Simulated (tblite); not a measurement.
# A workflow on C3H11GaSi (SMILES [CH3][GaH][CH](C)[SiH3])

We compute energy and forces (GFN1-xTB), then energy and forces (GFN1-xTB), then energy and forces (GFN1-xTB) of C3H11GaSi. The setting varied is the electronic temperature. The job is set up through a Python script.

Program for the calculation: tblite 0.8.0.

6 further runs of the same task are left out: 6 set aside as unsound or not needed.

## Step 1: The molecule

C3H11GaSi has 16 atoms, charge 0, and is taken as a singlet. SMILES: `[CH3][GaH][CH](C)[SiH3]`. Geometry: a GFN2-xTB relaxation, a rough one for these elements and not checked as a minimum. This is one conformer, not always the lowest.

Bond lengths: C1–Ga2 2.038 Å, Ga2–C3 2.053 Å, C3–C4 1.531 Å, C3–Si5 1.904 Å, C1–H6 1.094 Å, C1–H7 1.095 Å, C1–H8 1.095 Å, Ga2–H9 1.606 Å, C3–H10 1.098 Å, C4–H11 1.091 Å, C4–H12 1.093 Å, C4–H13 1.094 Å, Si5–H14 1.469 Å, Si5–H15 1.469 Å, Si5–H16 1.476 Å. Some angles: C1–Ga2–C3 126.3°, Ga2–C3–C4 110.3°, Ga2–C3–Si5 106.9°, C4–C3–Si5 112.9°, C1–Ga2–H9 117.8°, C3–Ga2–H9 115.9°, Ga2–C1–H6 111.2°, Ga2–C1–H7 111.7°, Ga2–C1–H8 110.6°, Ga2–C3–H10 109.6°.

## Step 2: Energy and forces at GFN1-xTB (electronic temperature 50 K) (run 1)

File calc.py:

```python
import json
import numpy as np
from tblite.interface import Calculator

symbols = ["C", "Ga", "C", "C", "Si", "H", "H", "H", "H", "H", "H", "H", "H", "H", "H", "H"]
numbers = np.array([6, 31, 6, 6, 14, 1, 1, 1, 1, 1, 1, 1, 1, 1, 1, 1])
positions = np.array([
    [-1.755890, 0.861520, 1.873900],
    [-0.311900, 1.278390, 0.497360],
    [0.993330, -0.067840, -0.338450],
    [0.891550, -1.418900, 0.374400],
    [0.567100, -0.172880, -2.190850],
    [-2.138930, 1.777510, 2.334380],
    [-1.381030, 0.209040, 2.668720],
    [-2.600040, 0.348000, 1.402910],
    [-0.208880, 2.786380, -0.045880],
    [2.020010, 0.312440, -0.254040],
    [1.531550, -2.170270, -0.091120],
    [-0.135830, -1.789730, 0.344300],
    [1.183490, -1.331820, 1.424660],
    [1.444590, -1.148600, -2.851350],
    [0.731640, 1.148530, -2.810640],
    [-0.830770, -0.621750, -2.338310],
]) / 0.52917721

calc = Calculator("GFN1-xTB", numbers, positions, charge=0, uhf=0)
calc.set("temperature", 50 * 3.166811563e-6)
sp = calc.singlepoint()

print(f"E(total): {sp.get('energy'):.8f} Eh")
eps = np.atleast_2d(sp.get("orbital-energies")) * 27.211386
occ = np.atleast_2d(sp.get("orbital-occupations"))
filled = occ.sum(axis=0) if eps.shape[0] == 1 else occ[0]
homo = np.nonzero(filled > 0.5)[0].max()
print("  MO   occupation   energy/eV")
for i in range(max(0, homo - 4), min(eps.shape[1], homo + 5)):
    print(f"{i + 1:4d} {filled[i]:10.4f} {eps[0, i]:12.4f}")
mu = sp.get("dipole") * 2.541746
print(f"|mu|: {np.linalg.norm(mu):.4f} D, components " + " ".join(f"{c:.4f}" for c in mu))
q = sp.get("charges")
g = sp.get("gradient")
print("atom     charge      dE/dx        dE/dy        dE/dz   (Eh/bohr)")
for i, s in enumerate(symbols):
    print(f"{s:<2}{i + 1:<3} {q[i]:9.4f} {g[i, 0]:12.7f} {g[i, 1]:12.7f} {g[i, 2]:12.7f}")
print(f"gradient norm {np.linalg.norm(g):.6f} Eh/bohr")
out = {k: np.asarray(sp.get(k)).tolist() for k in ("energy", "gradient", "charges", "dipole", "orbital-energies", "orbital-occupations")}
out.update(symbols=symbols, positions=(positions * 0.529177210903).tolist())
json.dump(out, open("results.json", "w"))
```

Launch:

```bash
$ python calc.py
```

The log of the run:

```text
------------------------------------------------------------
  cycle        total energy    energy error   density error
------------------------------------------------------------
      1     -15.39225502484  -1.5562537E+01   5.0772025E-01
      2     -15.41224791036  -1.9992886E-02   2.8807573E-01
      3     -15.41263604901  -3.8813866E-04   4.0195502E-02
      4     -15.41399585837  -1.3598094E-03   6.5678179E-03
      5     -15.41406270839  -6.6850020E-05   7.6092748E-04
      6     -15.41406397295  -1.2645607E-06   2.3116738E-04
      7     -15.41406401528  -4.2329081E-08   8.5398729E-05
      8     -15.41406402805  -1.2775507E-08   2.2531432E-05
      9     -15.41406402825  -1.9671198E-10   2.7621408E-06
------------------------------------------------------------

 total:                                   0.022 sec
E(total): -15.41406403 Eh
  MO   occupation   energy/eV
  11     2.0000     -12.7089
  12     2.0000     -12.6346
  13     2.0000     -11.8259
  14     2.0000     -11.5392
  15     2.0000     -10.7688
  16     0.0000      -5.6398
  17     0.0000      -5.5161
  18     0.0000      -4.9648
  19     0.0000      -4.6706
|mu|: 1.7870 D, components 0.0997 -0.8863 1.5485
atom     charge      dE/dx        dE/dy        dE/dz   (Eh/bohr)
C 1     -0.2172   -0.0058891    0.0003532    0.0044682
Ga2      0.3534    0.0004360   -0.0122208    0.0003724
C 3     -0.2231    0.0073296   -0.0043363    0.0141556
C 4     -0.0482   -0.0020417    0.0087539   -0.0043937
Si5      0.2342    0.0003370    0.0014411   -0.0057780
H 6      0.0432    0.0009559    0.0012861   -0.0011790
H 7      0.0411    0.0019629   -0.0000012   -0.0013212
H 8      0.0451    0.0011563    0.0003065   -0.0008745
H 9     -0.1442    0.0004023    0.0028671   -0.0016002
H 10     0.0545   -0.0036096   -0.0027637   -0.0043773
H 11     0.0250   -0.0011667    0.0020424   -0.0002174
H 12     0.0268    0.0011504    0.0022879   -0.0004828
H 13     0.0217   -0.0006048    0.0009182   -0.0012976
H 14    -0.0724    0.0035687   -0.0036244    0.0000595
H 15    -0.0665    0.0004530    0.0042108    0.0003269
H 16    -0.0734   -0.0044402   -0.0015210    0.0021392
gradient norm 0.027592 Eh/bohr
```

Run time: 0.33 s. Hardware: 1 thread of Intel Xeon at 2.50GHz (Skylake/Cascade Lake), shared host.

## Step 3: Energy and gradient at GFN1-xTB (run 2)

File job.py:

```python
import json
import numpy as np
from tblite.interface import Calculator

symbols = ["C", "Ga", "C", "C", "Si", "H", "H", "H", "H", "H", "H", "H", "H", "H", "H", "H"]
numbers = np.array([6, 31, 6, 6, 14, 1, 1, 1, 1, 1, 1, 1, 1, 1, 1, 1])
positions = np.array([
    [-1.755890, 0.861520, 1.873900],
    [-0.311900, 1.278390, 0.497360],
    [0.993330, -0.067840, -0.338450],
    [0.891550, -1.418900, 0.374400],
    [0.567100, -0.172880, -2.190850],
    [-2.138930, 1.777510, 2.334380],
    [-1.381030, 0.209040, 2.668720],
    [-2.600040, 0.348000, 1.402910],
    [-0.208880, 2.786380, -0.045880],
    [2.020010, 0.312440, -0.254040],
    [1.531550, -2.170270, -0.091120],
    [-0.135830, -1.789730, 0.344300],
    [1.183490, -1.331820, 1.424660],
    [1.444590, -1.148600, -2.851350],
    [0.731640, 1.148530, -2.810640],
    [-0.830770, -0.621750, -2.338310],
]) / 0.52917721  # angstrom to bohr

calc = Calculator("GFN1-xTB", numbers, positions, charge=0, uhf=0)
calc.set("temperature", 300 * 3.166811563e-6)
sp = calc.singlepoint()

print(f"Total energy: {sp.get('energy') * 27.211386:.8f} eV")
eps = np.atleast_2d(sp.get("orbital-energies")) * 27.211386
occ = np.atleast_2d(sp.get("orbital-occupations"))
filled = occ.sum(axis=0) if eps.shape[0] == 1 else occ[0]
homo = np.nonzero(filled > 0.5)[0].max()
print(f"HOMO {eps[0, homo]:.4f} eV")
if homo + 1 < eps.shape[1]:
    print(f"LUMO {eps[0, homo + 1]:.4f} eV, gap {eps[0, homo + 1] - eps[0, homo]:.4f} eV")
mu = sp.get("dipole") * 2.541746
print(f"|mu|: {np.linalg.norm(mu):.4f} D, components " + " ".join(f"{c:.4f}" for c in mu))
q = sp.get("charges")
g = sp.get("gradient")
print("atom     charge      dE/dx        dE/dy        dE/dz   (Eh/bohr)")
for i, s in enumerate(symbols):
    print(f"{s:<2}{i + 1:<3} {q[i]:9.4f} {g[i, 0]:12.7f} {g[i, 1]:12.7f} {g[i, 2]:12.7f}")
print(f"gradient norm {np.linalg.norm(g):.6f} Eh/bohr")
out = {k: np.asarray(sp.get(k)).tolist() for k in ("energy", "gradient", "charges", "dipole", "orbital-energies", "orbital-occupations")}
out.update(symbols=symbols, positions=(positions * 0.529177210903).tolist())
json.dump(out, open("results.json", "w"))
```

Launch:

```bash
$ python job.py
```

The log of the run:

```text
------------------------------------------------------------
  cycle        total energy    energy error   density error
------------------------------------------------------------
      1     -15.39225502484  -1.5562537E+01   5.0772025E-01
      2     -15.41224791036  -1.9992886E-02   2.8807573E-01
      3     -15.41263604901  -3.8813866E-04   4.0195502E-02
      4     -15.41399585837  -1.3598094E-03   6.5678179E-03
      5     -15.41406270839  -6.6850020E-05   7.6092748E-04
      6     -15.41406397295  -1.2645607E-06   2.3116738E-04
      7     -15.41406401528  -4.2329081E-08   8.5398729E-05
      8     -15.41406402805  -1.2775507E-08   2.2531432E-05
      9     -15.41406402825  -1.9671198E-10   2.7621408E-06
------------------------------------------------------------

 total:                                   0.023 sec
Total energy: -419.43804610 eV
HOMO -10.7688 eV
LUMO -5.6398 eV, gap 5.1291 eV
|mu|: 1.7870 D, components 0.0997 -0.8863 1.5485
atom     charge      dE/dx        dE/dy        dE/dz   (Eh/bohr)
C 1     -0.2172   -0.0058891    0.0003532    0.0044682
Ga2      0.3534    0.0004360   -0.0122208    0.0003724
C 3     -0.2231    0.0073296   -0.0043363    0.0141556
C 4     -0.0482   -0.0020417    0.0087539   -0.0043937
Si5      0.2342    0.0003370    0.0014411   -0.0057780
H 6      0.0432    0.0009559    0.0012861   -0.0011790
H 7      0.0411    0.0019629   -0.0000012   -0.0013212
H 8      0.0451    0.0011563    0.0003065   -0.0008745
H 9     -0.1442    0.0004023    0.0028671   -0.0016002
H 10     0.0545   -0.0036096   -0.0027637   -0.0043773
H 11     0.0250   -0.0011667    0.0020424   -0.0002174
H 12     0.0268    0.0011504    0.0022879   -0.0004828
H 13     0.0217   -0.0006048    0.0009182   -0.0012976
H 14    -0.0724    0.0035687   -0.0036244    0.0000595
H 15    -0.0665    0.0004530    0.0042108    0.0003269
H 16    -0.0734   -0.0044402   -0.0015210    0.0021392
gradient norm 0.027592 Eh/bohr
```

It took 0.31 s on 1 thread of Intel Xeon at 2.50GHz (Skylake/Cascade Lake), shared host.

## Step 4: Energy and gradient at GFN1-xTB (electronic temperature 1000 K) (run 3)

File xtb_job.py:

```python
# GFN1-xTB energy and gradient
import json
import numpy as np
from tblite.interface import Calculator

symbols = ["C", "Ga", "C", "C", "Si", "H", "H", "H", "H", "H", "H", "H", "H", "H", "H", "H"]
numbers = np.array([6, 31, 6, 6, 14, 1, 1, 1, 1, 1, 1, 1, 1, 1, 1, 1])
positions = np.array([
    [-1.755890, 0.861520, 1.873900],
    [-0.311900, 1.278390, 0.497360],
    [0.993330, -0.067840, -0.338450],
    [0.891550, -1.418900, 0.374400],
    [0.567100, -0.172880, -2.190850],
    [-2.138930, 1.777510, 2.334380],
    [-1.381030, 0.209040, 2.668720],
    [-2.600040, 0.348000, 1.402910],
    [-0.208880, 2.786380, -0.045880],
    [2.020010, 0.312440, -0.254040],
    [1.531550, -2.170270, -0.091120],
    [-0.135830, -1.789730, 0.344300],
    [1.183490, -1.331820, 1.424660],
    [1.444590, -1.148600, -2.851350],
    [0.731640, 1.148530, -2.810640],
    [-0.830770, -0.621750, -2.338310],
]) / 0.5291772

xtb = Calculator("GFN1-xTB", numbers, positions, charge=0, uhf=0)
xtb.set("temperature", 1000 * 3.166811563e-6)  # kelvin to hartree
sp = xtb.singlepoint()

print(f"E(total): {sp.get('energy') * 27.211386:.8f} eV")
eps = np.atleast_2d(sp.get("orbital-energies")) * 27.211386
occ = np.atleast_2d(sp.get("orbital-occupations"))
filled = occ.sum(axis=0) if eps.shape[0] == 1 else occ[0]
homo = np.nonzero(filled > 0.5)[0].max()
print("  MO   occupation   energy/eV")
for i in range(max(0, homo - 4), min(eps.shape[1], homo + 5)):
    print(f"{i + 1:4d} {filled[i]:10.4f} {eps[0, i]:12.4f}")
mu = sp.get("dipole") * 2.541746
print(f"|mu|: {np.linalg.norm(mu):.4f} D, components " + " ".join(f"{c:.4f}" for c in mu))
q = sp.get("charges")
g = sp.get("gradient")
print("atom     charge      dE/dx        dE/dy        dE/dz   (Eh/bohr)")
for i, s in enumerate(symbols):
    print(f"{s:<2}{i + 1:<3} {q[i]:9.4f} {g[i, 0]:12.7f} {g[i, 1]:12.7f} {g[i, 2]:12.7f}")
print(f"gradient norm {np.linalg.norm(g):.6f} Eh/bohr")
out = {k: np.asarray(sp.get(k)).tolist() for k in ("energy", "gradient", "charges", "dipole", "orbital-energies", "orbital-occupations")}
out.update(symbols=symbols, positions=(positions * 0.529177210903).tolist())
json.dump(out, open("results.json", "w"))
```

Launch:

```bash
$ python xtb_job.py
```

The log of the run:

```text
------------------------------------------------------------
  cycle        total energy    energy error   density error
------------------------------------------------------------
      1     -15.39225502523  -1.5562537E+01   5.0772024E-01
      2     -15.41224791081  -1.9992886E-02   2.8807573E-01
      3     -15.41263604947  -3.8813866E-04   4.0195503E-02
      4     -15.41399585873  -1.3598093E-03   6.5678183E-03
      5     -15.41406270876  -6.6850026E-05   7.6092733E-04
      6     -15.41406397332  -1.2645604E-06   2.3116739E-04
      7     -15.41406401565  -4.2329098E-08   8.5398736E-05
      8     -15.41406402843  -1.2775514E-08   2.2531430E-05
      9     -15.41406402862  -1.9670665E-10   2.7621420E-06
------------------------------------------------------------

 total:                                   0.024 sec
E(total): -419.43804611 eV
  MO   occupation   energy/eV
  11     2.0000     -12.7089
  12     2.0000     -12.6346
  13     2.0000     -11.8259
  14     2.0000     -11.5392
  15     2.0000     -10.7688
  16     0.0000      -5.6398
  17     0.0000      -5.5161
  18     0.0000      -4.9648
  19     0.0000      -4.6706
|mu|: 1.7870 D, components 0.0997 -0.8863 1.5485
atom     charge      dE/dx        dE/dy        dE/dz   (Eh/bohr)
C 1     -0.2172   -0.0058891    0.0003532    0.0044681
Ga2      0.3534    0.0004360   -0.0122208    0.0003724
C 3     -0.2231    0.0073296   -0.0043363    0.0141556
C 4     -0.0482   -0.0020417    0.0087539   -0.0043937
Si5      0.2342    0.0003370    0.0014411   -0.0057780
H 6      0.0432    0.0009559    0.0012861   -0.0011790
H 7      0.0411    0.0019629   -0.0000012   -0.0013212
H 8      0.0451    0.0011562    0.0003065   -0.0008746
H 9     -0.1442    0.0004023    0.0028671   -0.0016002
H 10     0.0545   -0.0036095   -0.0027636   -0.0043773
H 11     0.0250   -0.0011667    0.0020424   -0.0002174
H 12     0.0268    0.0011504    0.0022879   -0.0004828
H 13     0.0217   -0.0006048    0.0009182   -0.0012975
H 14    -0.0724    0.0035687   -0.0036244    0.0000595
H 15    -0.0665    0.0004530    0.0042108    0.0003269
H 16    -0.0734   -0.0044402   -0.0015210    0.0021392
gradient norm 0.027592 Eh/bohr
```

Run time: 0.33 s. Hardware: 1 thread of Intel Xeon at 2.50GHz (Skylake/Cascade Lake), shared host.

## Step 5: Results

| quantity | value |
| --- | --- |
| run 1, GFN1-xTB: total energy | -15.41406 Eh |
| run 1, GFN1-xTB: dipole moment | 1.79 D |
| run 1, GFN1-xTB: HOMO energy | -10.77 eV |
| run 1, GFN1-xTB: LUMO energy | -5.64 eV |
| run 1, GFN1-xTB: HOMO–LUMO gap | 5.13 eV |
| run 1, GFN1-xTB: largest force on an atom | 0.849 eV/Å |

**Reading.** Mulliken charges (run 1, GFN1-xTB) run from -0.22 on C3 to +0.35 on Ga2. The largest force (run 3, GFN1-xTB) is 0.85 eV/Å: the shape isn't a stationary point for this species at this level. The largest force (run 2, GFN1-xTB) is 0.85 eV/Å: the shape isn't a stationary point for this species at this level. The largest force (run 1, GFN1-xTB) is 0.85 eV/Å: the shape isn't a stationary point for this species at this level. Mulliken charges (run 3, GFN1-xTB) run from -0.22 on C3 to +0.35 on Ga2.
